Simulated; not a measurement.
# CrCl3 (C2/m): equation of state

Aim: the bulk modulus of CrCl3 (C2/m) from energies at several volumes around the relaxed one, with shape and atoms relaxed at each.

Method: DFT PBE+U (U_eff = 3.7 eV on Cr 3d), scalar-relativistic, plane waves, PAW.

These runs use a low cutoff (300 eV) and a coarse mesh on purpose, to show what cheap settings give: their numbers aren't properties of the material.

The runs add the D3(BJ) dispersion term to the functional named.

### Step 1. The system as given

Symmetry: C2/m, No. 12, monoclinic system. Conventional cell: a = 6.000 Å, b = 10.410 Å, c = 6.114 Å, α = 90.00°, β = 108.47°, γ = 90.00°. Around Cr (site symmetry 2) lie 6 Cl at 2.37 Å. Cl (site symmetry m) is surrounded by 2 Cr at 2.37 Å. Around Cl (site symmetry 1) lie 2 Cr at 2.37 Å.

Structure file:

```
Cr Cl
1.0
     5.99985    0.00000    0.01078
     0.00000   10.41004    0.00000
    -1.94745    0.00000    5.79578
Cr Cl
4 12
Direct
  0.50000 0.66678 0.00000
  0.50000 0.33322 0.00000
  0.00000 0.16678 0.00000
  0.00000 0.83322 0.00000
  0.22162 0.00000 0.23321
  0.77838 0.00000 0.76679
  0.75058 0.82417 0.23201
  0.24942 0.17583 0.76799
  0.24942 0.82417 0.76799
  0.75058 0.17583 0.23201
  0.72162 0.50000 0.23321
  0.27838 0.50000 0.76679
  0.25058 0.32417 0.23201
  0.74942 0.67583 0.76799
  0.74942 0.32417 0.76799
  0.25058 0.67583 0.23201
```

This cell comes from an earlier session at PBE+U (U_eff = 3.7 eV on Cr 3d): 22.638 Å³/atom at 0.00 GPa, on a 4×2×4 mesh. The large moments point both ways and cancel.

Volume factors to run: 0.980, 1.020, 0.960, 1.040.

### Step 2. Volume × 0.980

The input, input.yaml:

```yaml
crystal:
  lattice:
    - [5.9595796894, 0.0, 0.0107039556]
    - [0.0, 10.340169125, 0.0]
    - [-1.9343837293, 0.0, 5.7568829526]
  atoms:
    - { symbol: Cr, position: [0.5, -0.3332188521, 0.0], spin: 3.12 }
    - { symbol: Cr, position: [0.5, 0.3332188521, 0.0], spin: 3.12 }
    - { symbol: Cl, position: [0.2216150749, 0.0, 0.2332069355] }
    - { symbol: Cl, position: [0.7783849251, 0.0, 0.7667930645] }
    - { symbol: Cl, position: [0.7505818013, -0.1758305526, 0.2320114842] }
    - { symbol: Cl, position: [0.2494181987, 0.1758305526, 0.7679885158] }
    - { symbol: Cl, position: [0.2494181987, -0.1758305526, 0.7679885158] }
    - { symbol: Cl, position: [0.7505818013, 0.1758305526, 0.2320114842] }
    - { symbol: Cr, position: [1.0, 0.1667811528, 0.0], spin: -3.12 }
    - { symbol: Cr, position: [1.0, 0.8332188472, 0.0], spin: -3.12 }
    - { symbol: Cl, position: [0.7216150775, 0.5, 0.2332069386] }
    - { symbol: Cl, position: [1.2783849225, 0.5, 0.7667930614] }
    - { symbol: Cl, position: [1.2505818072, 0.3241694507, 0.2320114896] }
    - { symbol: Cl, position: [0.7494181928, 0.6758305493, 0.7679885104] }
    - { symbol: Cl, position: [0.7494181928, 0.3241694507, 0.7679885104] }
    - { symbol: Cl, position: [1.2505818072, 0.6758305493, 0.2320114896] }
basis:
  ecutwfc: 300
  ecutrho_ratio: 4
kpoints:
  mp_grid: { grid: [4, 2, 4] }
hamiltonian:
  xc: pbe
  hubbard:
    sites:
      - { species: Cr, l: d, u_eff: 3.7, starting_ns: start.occupation_matrices }
    ns_hold: { iters: 6 }
  dispersion: d3bj
scf:
  occupations: { method: gaussian, width: 0.05 }
  lower_state_search: "off"
output:
  forces: true
  stress: true
  eigenvalues: true
  populations: true
magnetization:
  spin_polarized: true
relax:
  f_tol: 0.01
  max_steps: 40
  cell: { stress_tol: 0.1, fix: [volume] }
```

The open shells start from the occupation matrices of the run at the neighbouring geometry (file start.occupation_matrices).

Command:

```sh
dft run input.yaml --threads 4 --pin off --max-ram 10240MiB --backend cpu --events-out ev --progress --plain --runs-dir out
```

Standard output:

```text
Warning: basis.ecutwfc = 300 eV is below the records' recommended 420 eV, and the density's cutoff is lower with it unless basis.ecutrho_ratio is high enough to keep the records' density cutoff: compare with a run at a higher cutoff
Warning: basis.ecutrho_ratio = 4 (ecutrho = 1200 eV) is below the records' recommended 1680 eV
Warning: RAYON_NUM_THREADS=4 ignored (pool sized by the plan → 4); use --threads N
Cr: projections on atomic orbitals take those of the free atom [Ne] 3s2 3p6 3d5 4s1, of charge +0.00 (hamiltonian.pseudopotentials.projection_atoms); the dataset's partial waves leave at most 7.0e-7 of an orbital's norm unspanned inside its sphere
Cl: projections on atomic orbitals take those of the free atom [Ne] 3s2 3p5, of charge +0.00 (hamiltonian.pseudopotentials.projection_atoms); the dataset's partial waves leave at most 2.1e-7 of an orbital's norm unspanned inside its sphere
hamiltonian.hubbard.sites[].starting_ns: atoms 0, 1, 8, 9 take their starting occupation matrices from start.occupation_matrices, whose run converged (SHA-256 )
Engine: dft, aarch64-unknown-linux-gnu
Pseudopotentials: kind: paw
Pseudopotential: Cr, paw, valence charge 14, recommended cutoff 420 eV (normal), Cr.paw
Pseudopotential: Cl, paw, valence charge 7, recommended cutoff 420 eV (normal), Cl.paw
Functional definition: PBE
  parameter kappa = 0.804
  parameter beta = 0.06672455060314922
  exchange = pbe_x(kappa = kappa, mu = beta*pi^2/3)
  correlation = pbe_c(beta = beta)
Crystal: 16 atoms, lattice volume = 354.971 Å³
Basis set: ecut = 300 eV, 4195 PW (Γ), exchange–correlation on 72×120×72 points (8 copies of the dense FFT grid, shifted against one another)
Bands: 93, of which v1, the nominal top of the filled ones, is band 70 counted from 1 (69 counted from 0)
Symmetry: 4 space group operations
Space group: P2/m (ITA 10), of the structure as read, at distance tolerance 7.1e-5 Å
Magnetic group: BNS 10.49 (UNI 56), of the structure as read, at distance tolerance 7.1e-5 Å
k-points: 20 of 32
Non-local potential: Cr, projectors of the file, l = 0: 3, l = 1: 2, l = 2: 3, l = 3: 1
Non-local potential: Cl, projectors of the file, l = 0: 2, l = 1: 2, l = 2: 2
PAW form: soft (Blöchl's): semilocal exchange-correlation on the pseudo side does not see the compensation charge
PAW one-centre angular grid: Cr, 590 points (default); XC on 64 Gauss nodes
PAW one-centre angular grid: Cl, 110 points (default); XC on 64 Gauss nodes
Initial density: superposition of atomic densities (chi_scale 0.1, normalization cell, long waves kept (reshape's long-wave potential 0.15 eV rms))
Starting moments: Σ|m| = 12.48 μB on 4 of 16 sites
Starting magnetic order: antiferromagnet; a translation exchanges its spin sublattices: spin-degenerate at every k-point
Initial wavefunctions: pseudopotential atomic-orbital guess
Functional: x = pbe(κ = 0.804, μ = 0.2195149727645171), c = pbe(β = 0.06672455060314922)
WARN: the translation (0.5, 0.5, 0) carries every atom to within crystal.symmetry.tolerance of an atom of its element with the starting moment reversed, but both spin channels are solved: site 12 translated lies 8.65e-9 (fractional; 5.24e-8 Å) from site 4 (counted from 0 in this solve's list of atoms, which can differ from the deck's where the deck declares a space group, asks for a supercell or sets defects), and one channel is solved only where every such distance is under 5.68e-14 (fractional). A two-channel solve makes about twice the Hamiltonian applications of a one-channel solve. Where the deck types every atom, coordinates typed digit for digit as the partner's plus the translation, between 0 and 1 (0.2553 and 0.7553), lie under that distance; relaxed ones, or ones converted from Cartesian, may not. crystal.symmetry.spin_inversion_symmetry: false solves both channels without this notice (see the input reference for what else it changes)
SCF iter   1: F=—  HF=-26481.760540 eV  |F-HF|=—  |Δ(HF+E_count)|=         —  Δρ=4.56e-2 (↑4.56e-2 ↓4.56e-2)  dr2=5.08e1  dr2_m=8.49e-1  M=0.000 μB ∫|m|=14.785 μB  β_m=1.00  ethr=3.10e-3  ⟨swp⟩=6.5  Hψ=14276  notcnv=0  defer=169
preconditioner: auto → Resta (q_TF=auto, 2.336 Å⁻¹)  ε∞=5.4  [insulator: Δε(μ)=0.860 eV  Ē_g=9.713 eV  σ=0.050 eV  W_gap=1.00  n_scr=82 (ndim 8)  ℏωp=20.5 eV  f_vac=0.043  D(μ)=0.00/eV (n_scr^D=0)  ε∞_Penn≈5.4]
spin=Collinear: Resta preconditioning applied to the charge; magnetization (m = ρ↑ − ρ↓) channel mixes plain (no charge-response kernel on spin).
SCF iter   2: F=—  HF=-26477.698631 eV  |F-HF|=—  |Δ(HF+E_count)|=    4.06e0  Δρ=1.93e-2 (↑1.93e-2 ↓1.93e-2)  dr2=4.20e0  dr2_m=2.35e-1  M=0.000 μB ∫|m|=14.082 μB  β_m=0.30  ethr=3.10e-3  ⟨swp⟩=3.0  Hψ=7400  notcnv=0  defer=760
SCF iter   3: F=—  HF=-26477.391878 eV  |F-HF|=—  |Δ(HF+E_count)|=   3.07e-1  Δρ=1.10e-2 (↑1.10e-2 ↓1.10e-2)  dr2=1.95e0  dr2_m=7.10e-2  M=0.000 μB ∫|m|=14.232 μB  β_m=1.00  ethr=3.00e-3  ⟨swp⟩=2.0  Hψ=4440  notcnv=0  defer=760
SCF iter   4: F=—  HF=-26477.235836 eV  |F-HF|=—  |Δ(HF+E_count)|=   1.56e-1  Δρ=3.57e-3 (↑3.56e-3 ↓3.57e-3)  dr2=1.45e-1  dr2_m=4.97e-3  M=0.000 μB ∫|m|=14.327 μB  β_m=1.00  ethr=1.40e-3  ⟨swp⟩=2.0  Hψ=5520  notcnv=0  defer=760
SCF iter   5: F=—  HF=-26477.307608 eV  |F-HF|=—  |Δ(HF+E_count)|=   7.18e-2  Δρ=3.72e-3 (↑3.72e-3 ↓3.72e-3)  dr2=1.80e-1  dr2_m=1.02e-2  M=0.000 μB ∫|m|=14.153 μB  β_m=0.30  ethr=1.03e-4  ⟨swp⟩=2.0  Hψ=5920  notcnv=0  defer=760
SCF iter   6: F=—  HF=-26477.331460 eV  |F-HF|=—  |Δ(HF+E_count)|=   2.39e-2  Δρ=1.18e-3 (↑1.18e-3 ↓1.18e-3)  dr2=1.02e-2  dr2_m=1.74e-3  M=0.000 μB ∫|m|=14.178 μB  β_m=1.00  ethr=1.03e-4  ⟨swp⟩=2.0  Hψ=4454  notcnv=0  defer=760
SCF iter   7: F=—  HF=-26477.366752 eV  |F-HF|=—  |Δ(HF+E_count)|=   3.53e-2  Δρ=1.32e-3 (↑1.32e-3 ↓1.32e-3)  dr2=2.59e-2  dr2_m=5.34e-4  M=0.000 μB ∫|m|=14.193 μB  β_m=1.00  ethr=7.30e-6  ⟨swp⟩=2.0  Hψ=6382  notcnv=0  defer=760
Mixer restart at iter 7: flushing history
SCF iter   8: F=—  HF=-26477.374753 eV  |F-HF|=—  |Δ(HF+E_count)|=         —  Δρ=3.27e-4 (↑3.27e-4 ↓3.27e-4)  dr2=1.11e-3  dr2_m=1.19e-4  M=0.000 μB ∫|m|=14.148 μB  β_m=0.30  ethr=7.30e-6  ⟨swp⟩=2.0  Hψ=6317  notcnv=0  defer=760
SCF iter   9: F=—  HF=-26477.380527 eV  |F-HF|=—  |Δ(HF+E_count)|=   5.77e-3  Δρ=3.05e-4 (↑3.05e-4 ↓3.05e-4)  dr2=9.93e-5  dr2_m=2.76e-4  M=0.000 μB ∫|m|=14.125 μB  β_m=0.30  ethr=7.96e-7  ⟨swp⟩=2.8  Hψ=5906  notcnv=0  defer=760
SCF iter  10: F=—  HF=-26477.383748 eV  |F-HF|=—  |Δ(HF+E_count)|=   3.22e-3  Δρ=3.00e-4 (↑3.00e-4 ↓3.00e-4)  dr2=6.35e-5  dr2_m=2.78e-4  M=0.000 μB ∫|m|=14.110 μB  β_m=0.30  ethr=7.09e-8  ⟨swp⟩=2.0  Hψ=5657  notcnv=0  defer=760
SCF iter  11: F=—  HF=-26477.385537 eV  |F-HF|=—  |Δ(HF+E_count)|=   1.79e-3  Δρ=2.59e-4 (↑2.59e-4 ↓2.59e-4)  dr2=5.28e-5  dr2_m=2.08e-4  M=0.000 μB ∫|m|=14.098 μB  β_m=0.30  ethr=4.54e-8  ⟨swp⟩=2.0  Hψ=5680  notcnv=0  defer=760
SCF iter  12: F=—  HF=-26477.386454 eV  |F-HF|=—  |Δ(HF+E_count)|=   9.17e-4  Δρ=2.74e-4 (↑2.74e-4 ↓2.74e-4)  dr2=6.05e-5  dr2_m=2.33e-4  M=0.000 μB ∫|m|=14.085 μB  β_m=0.30  ethr=3.77e-8  ⟨swp⟩=2.0  Hψ=5758  notcnv=0  defer=760
SCF iter  13: F=—  HF=-26477.386974 eV  |F-HF|=—  |Δ(HF+E_count)|=   5.20e-4  Δρ=2.26e-4 (↑2.26e-4 ↓2.26e-4)  dr2=3.72e-6  dr2_m=1.66e-4  M=0.000 μB ∫|m|=14.076 μB  β_m=0.30  ethr=3.77e-8  ⟨swp⟩=2.0  Hψ=5360  notcnv=0  defer=760
SCF iter  14: F=—  HF=-26477.387275 eV  |F-HF|=—  |Δ(HF+E_count)|=   3.02e-4  Δρ=2.02e-4 (↑2.02e-4 ↓2.02e-4)  dr2=4.86e-6  dr2_m=1.31e-4  M=0.000 μB ∫|m|=14.068 μB  β_m=0.30  ethr=2.65e-9  ⟨swp⟩=2.0  Hψ=5680  notcnv=0  defer=760
SCF iter  15: F=—  HF=-26477.387457 eV  |F-HF|=—  |Δ(HF+E_count)|=   1.82e-4  Δρ=1.65e-4 (↑1.65e-4 ↓1.65e-4)  dr2=9.75e-6  dr2_m=8.71e-5  M=0.000 μB ∫|m|=14.062 μB  β_m=0.30  ethr=2.65e-9  ⟨swp⟩=2.5  Hψ=5780  notcnv=0  defer=760
Mixer restart at iter 15: flushing history
spin-set hold released at iteration 15 (site moments' squared step at or under half its running peak, from the soft ceiling on): the magnetisation degrees of freedom join the quasi-Newton model from the next iteration; the mixer history was flushed
SCF iter  16: F=—  HF=-26477.387566 eV  |F-HF|=—  |Δ(HF+E_count)|=   1.09e-4  Δρ=1.54e-4 (↑1.54e-4 ↓1.54e-4)  dr2=1.39e-6  dr2_m=7.65e-5  M=0.000 μB ∫|m|=14.055 μB  β_m=0.64  ethr=2.65e-9  ⟨swp⟩=2.0  Hψ=5600  notcnv=0  defer=760
SCF iter  17: F=—  HF=-26477.387772 eV  |F-HF|=—  |Δ(HF+E_count)|=   2.06e-4  Δρ=8.18e-5 (↑8.18e-5 ↓8.18e-5)  dr2=7.39e-5  dr2_m=6.25e-6  M=0.000 μB ∫|m|=14.037 μB  β_m=0.60  ethr=9.90e-10  ⟨swp⟩=3.1  Hψ=7516  notcnv=0  defer=760
SCF iter  18: F=—  HF=-26477.387782 eV  |F-HF|=—  |Δ(HF+E_count)|=   9.66e-6  Δρ=3.27e-5 (↑3.27e-5 ↓3.27e-5)  dr2=2.62e-6  dr2_m=3.02e-6  M=0.000 μB ∫|m|=14.026 μB  β_m=0.80  ethr=9.90e-10  ⟨swp⟩=3.3  Hψ=7092  notcnv=0  defer=760
SCF iter  19: F=-26477.387786 eV  HF=-26477.387786 eV  |F-HF|=1.78e-8  |Δ(HF+E_count)|=   4.23e-6  Δρ=3.49e-6 (↑3.49e-6 ↓3.49e-6)  dr2=4.09e-8  dr2_m=3.08e-8  M=0.000 μB ∫|m|=14.022 μB  ethr=7.14e-11  ⟨swp⟩=14.2  Hψ=21983  notcnv=0
SCF 1 converged in 19 iterations: F = -26477.387786 eV  dr2 = 4.09e-8
relax step   1: F+E_penalty+E_count = -26477.38778598 eV  Δ(F+E_penalty+E_count) = +0.000e0 eV  max|allowed force component| = 1.455e-1 eV/Å  Δτ_max = 0.0000 Å  P = +1.217 GPa  Ω = 354.971 Å³  fix = [volume]  reactions: volume +1.217 GPa  (19 SCF iters, dr2 threshold 1.00e-7 eV, accepted)
[... 21 lines left out ...]
relax step   2: F+E_penalty+E_count = -26477.40467451 eV  Δ(F+E_penalty+E_count) = -1.689e-2 eV  max|allowed force component| = 1.797e-2 eV/Å  Δτ_max = 0.0161 Å  P = +0.506 GPa  Ω = 354.971 Å³  energy of the carried Pulay correction = -1.684e-15 eV  fix = [volume]  reactions: volume +0.506 GPa  (12 SCF iters, dr2 threshold 1.32e-6 eV, accepted)
[... 39 lines left out ...]
relax step   4: F+E_penalty+E_count = -26477.40494534 eV  Δ(F+E_penalty+E_count) = -2.708e-4 eV  max|allowed force component| = 3.333e-2 eV/Å  Δτ_max = 0.0049 Å  P = +0.444 GPa  Ω = 354.971 Å³  fix = [volume]  reactions: volume +0.444 GPa  (13 SCF iters, accepted)
[... 36 lines left out ...]
relax step   6: F+E_penalty+E_count = -26477.40320380 eV  Δ(F+E_penalty+E_count) = +1.972e-3 eV  max|allowed force component| = 6.104e-3 eV/Å  Δτ_max = 0.0000 Å  P = +0.433 GPa  Ω = 354.971 Å³  fix = [volume]  reactions: volume +0.433 GPa  stress off target by 7.80e-2 GPa on what of the cell is left free  SCF on the basis re-selected at this cell (its energy is not comparable with the rows above)  (12 SCF iters)
[... 1 line left out ...]
SCF converged after 12 iterations
Magnetization: 0.0000 μB (70.0000 up, 70.0000 down)
Absolute magnetization: 14.1074 μB (∫|ρ↑−ρ↓|, with the PAW one-centre terms)
Spin contamination: 6.3259 ħ² per cell (⟨S²⟩ above its minimum at these occupations)
Per-site moments (μB) at R_I (Å): [(2.8238436034337977, 0.9745930378080616), (2.823843603433799, 0.9745930378080618), (0.06362296188803246, 0.9758807759813576), (0.06362296188803233, 0.9758807759813575), (-0.0017857669264509327, 0.9745930378080618), (-0.0017857669264511977, 0.9745930378080618), (-0.0017857669264513835, 0.9745930378080616), (-0.0017857669264512255, 0.9745930378080622), (-2.823843452317042, 0.9745930432218474), (-2.823843452317039, 0.9745930432218468), (-0.06362299043987371, 0.9758807772806531), (-0.06362299043987374, 0.9758807772806531), (0.0017857442749772956, 0.9745930432218477), (0.0017857442749774758, 0.9745930432218468), (0.0017857442749772173, 0.9745930432218474), (0.0017857442749772386, 0.9745930432218471)]
Free energy (F): -26477.403204 eV
Harris-Foulkes:  -26477.403204 eV  (|F-HF|=1.46e-11)
Internal energy: -26477.403204 eV  (E = F + TS)
E sigma→0 (E₀):  -26477.403204 eV
Fermi energy:    4.564284 eV
--- Per-component energies (eV) ---
  E_band       = -1603.067544
  E_kinetic    = 3292.000400
  E_local      = -13304.757730  (includes V_loc(G=0)·N_el)
  E_nonlocal   = 675.888058
  E_hartree    = 5430.893751
  E_xc         = -1836.850898
  E_vxc        = -2166.760844  (∫ρ·V_xc dr)
  E_hubbard    = 7.944386  (on-site DFT+U / exact-exchange correction)
  E_vhub       = -17.363295  (the Hubbard potential's part of the band-sum identity)
  E_paw        = -12705.439618  (= ΣΔE_a)
  E_vpaw       = -943.876925  (= ΣTr[D̂ρ^β])
  E_aug_tail   = 0.013301  (compensation charges beyond the density's cutoff)
  E_ewald      = -8033.030881
  E_disp       = -4.063973  (pairwise vdW)
  E_smearing   = -0.000000  (= −TS)
  E_closure    = -0.000000  (closes the sum)
  Σ components = -26477.403204   (vs F -26477.403204, Δ=0.00e0)
--- Specified on-site occupations, and those of the state reported ---
  electrons in the specified blocks: 17.9495 specified, 17.9741 found
  site 1 (l=d) ↓: largest change of an orbital's occupation 0.0020; electrons 0.6792 specified, 0.6854 found; spectral distance 0.0030
  site 0 (l=d) ↓: largest change of an orbital's occupation 0.0020; electrons 0.6792 specified, 0.6854 found; spectral distance 0.0030
  site 8 (l=d) ↑: largest change of an orbital's occupation 0.0020; electrons 0.6792 specified, 0.6854 found; spectral distance 0.0030
  site 9 (l=d) ↑: largest change of an orbital's occupation 0.0020; electrons 0.6792 specified, 0.6854 found; spectral distance 0.0030
  site 8 (l=d) ↓: largest change of an orbital's occupation 0.0009; electrons 3.8081 specified, 3.8081 found; spectral distance 0.0002
  site 9 (l=d) ↓: largest change of an orbital's occupation 0.0009; electrons 3.8081 specified, 3.8081 found; spectral distance 0.0002
  site 0 (l=d) ↑: largest change of an orbital's occupation 0.0009; electrons 3.8081 specified, 3.8081 found; spectral distance 0.0002
  site 1 (l=d) ↑: largest change of an orbital's occupation 0.0009; electrons 3.8081 specified, 3.8081 found; spectral distance 0.0002
--- Forces (eV/Å), atoms counted from 1 ---
  atom   1  Cr     0.00000000    -0.00610370     0.00000000
  atom   2  Cr    -0.00000000     0.00610370    -0.00000000
  atom   3  Cl    -0.00075511    -0.00000000    -0.00124851
  atom   4  Cl     0.00075511     0.00000000     0.00124851
  atom   5  Cl    -0.00051158     0.00106421     0.00127502
  atom   6  Cl     0.00051158    -0.00106421    -0.00127502
  atom   7  Cl     0.00051158     0.00106421    -0.00127502
  atom   8  Cl    -0.00051158    -0.00106421     0.00127502
  atom   9  Cr     0.00000000    -0.00610329     0.00000000
  atom  10  Cr    -0.00000000     0.00610329    -0.00000000
  atom  11  Cl    -0.00075516    -0.00000000    -0.00124876
  atom  12  Cl     0.00075516     0.00000000     0.00124876
  atom  13  Cl    -0.00051134     0.00106415     0.00127498
  atom  14  Cl     0.00051134    -0.00106415    -0.00127498
  atom  15  Cl     0.00051134     0.00106415    -0.00127498
  atom  16  Cl    -0.00051134    -0.00106415     0.00127498
  max |Σ_I F_I| component: 1.08e-18 eV/Å
--- Stress (GPa, compression-positive) ---
        0.453314      -0.000000      -0.018873
       -0.000000       0.486634      -0.000000
       -0.018881      -0.000000       0.358418
  P = ⅓ Tr σ = 0.4328 GPa (4.328 kbar)
--- Band table (eV; the first three rows and the last of 40) ---
[... 4 lines left out ...]
Occupation matrices written to <dir>
--- Relaxed structure (5 steps of the walk, 4 accepted, 1 SCFs on fresh bases) ---
  F+E_penalty+E_count = -26477.40320380 eV   max|allowed force component| = 6.104e-3 eV/Å   (the final SCF, on the basis selected at the relaxed cell)
  cell:  # Å, volume = 354.9709 Å³
    - [5.968341060163883, 4.17764028610212e-19, 0.012585416222594625]
    - [7.356024613282533e-19, 10.351992272713092, -5.991315755605075e-18]
    - [-1.9353819839806834, -3.473274037915028e-18, 5.7412507737848015]
  atoms:
    - { symbol: Cr, position: [0.49999999999999994, -0.3331019563318446, -4.336808689942018e-19] }
    - { symbol: Cr, position: [0.49999999999999994, 0.3331019563318446, -2.168404344971009e-19] }
    - { symbol: Cl, position: [0.22375750974404973, 3.1256944934235167e-19, 0.2356889479708337] }
    - { symbol: Cl, position: [0.7762424902559503, -3.020841066039611e-19, 0.7643110520291658] }
    - { symbol: Cl, position: [0.7504512784213251, -0.17499228812247344, 0.23437270574217295] }
    - { symbol: Cl, position: [0.24954872157867486, 0.17499228812247344, 0.765627294257827] }
    - { symbol: Cl, position: [0.24954872157867486, -0.17499228812247344, 0.765627294257827] }
    - { symbol: Cl, position: [0.7504512784213251, 0.17499228812247344, 0.23437270574217295] }
    - { symbol: Cr, position: [0.9999999999999999, 0.1668980459922183, -8.673617379884035e-19] }
    - { symbol: Cr, position: [0.9999999999999999, 0.8331019540077813, -4.336808689942018e-19] }
    - { symbol: Cl, position: [0.7237575107079797, 0.49999999999999994, 0.23568895519464197] }
    - { symbol: Cl, position: [1.27624248929202, 0.49999999999999994, 0.7643110448053579] }
    - { symbol: Cl, position: [1.2504512754562507, 0.3250077181562768, 0.23437270268321786] }
    - { symbol: Cl, position: [0.7495487245437494, 0.674992281843723, 0.7656272973167821] }
    - { symbol: Cl, position: [0.7495487245437494, 0.3250077181562768, 0.7656272973167821] }
    - { symbol: Cl, position: [1.2504512754562507, 0.674992281843723, 0.23437270268321786] }
--- Löwdin populations: 16 sites ---
  site symbol       q [e]    m [muB]
     0     Cr     12.9523     3.1438
     1     Cr     12.9523     3.1438
     2     Cl      7.2843     0.0724
     3     Cl      7.2843     0.0724
     4     Cl      7.2851    -0.0008
     5     Cl      7.2851    -0.0008
     6     Cl      7.2851    -0.0008
     7     Cl      7.2851    -0.0008
     8     Cr     12.9523    -3.1438
     9     Cr     12.9523    -3.1438
    10     Cl      7.2843    -0.0724
    11     Cl      7.2843    -0.0724
    12     Cl      7.2851     0.0008
    13     Cl      7.2851     0.0008
    14     Cl      7.2851     0.0008
    15     Cl      7.2851     0.0008
  spilling = 0.005519 (of n_electrons = 140.000000)
```

Run time: 5.4 min. Hardware: 4 threads of Arm Neoverse N1, shared host; peak memory 1.3 GiB.

Step by step:

| step | energy from step 1 (meV/atom) | largest force component (eV/Å) | pressure (GPa) | volume (Å³/atom) |
| --- | --- | --- | --- | --- |
| 1 | 0.0 | 0.145 | 1.22 | 22.186 |
| 2 | -1.1 | 0.018 | 0.51 | 22.186 |
| 3 | -1.0 | 0.015 | 0.42 | 22.186 |
| 4 | -1.1 | 0.033 | 0.44 | 22.186 |
| 5 | -1.1 | 0.006 | 0.44 | 22.186 |
| 6 | -1.0 | 0.006 | 0.43 | 22.186 |

Step 1 is the start. Step 3 was tried and not accepted. Step 6 repeats the geometry before it on a plane-wave basis chosen anew for the final cell, which shifts the energy by +0.1 meV/atom.

Result: volume 22.186 Å³/atom, pressure 0.43 GPa, mesh gap 2.31 eV, moments in the atoms' spheres Cr 2.82, -2.82; Cl 0.06, -0.06 μB.

(Continued in part 2 of 4.)
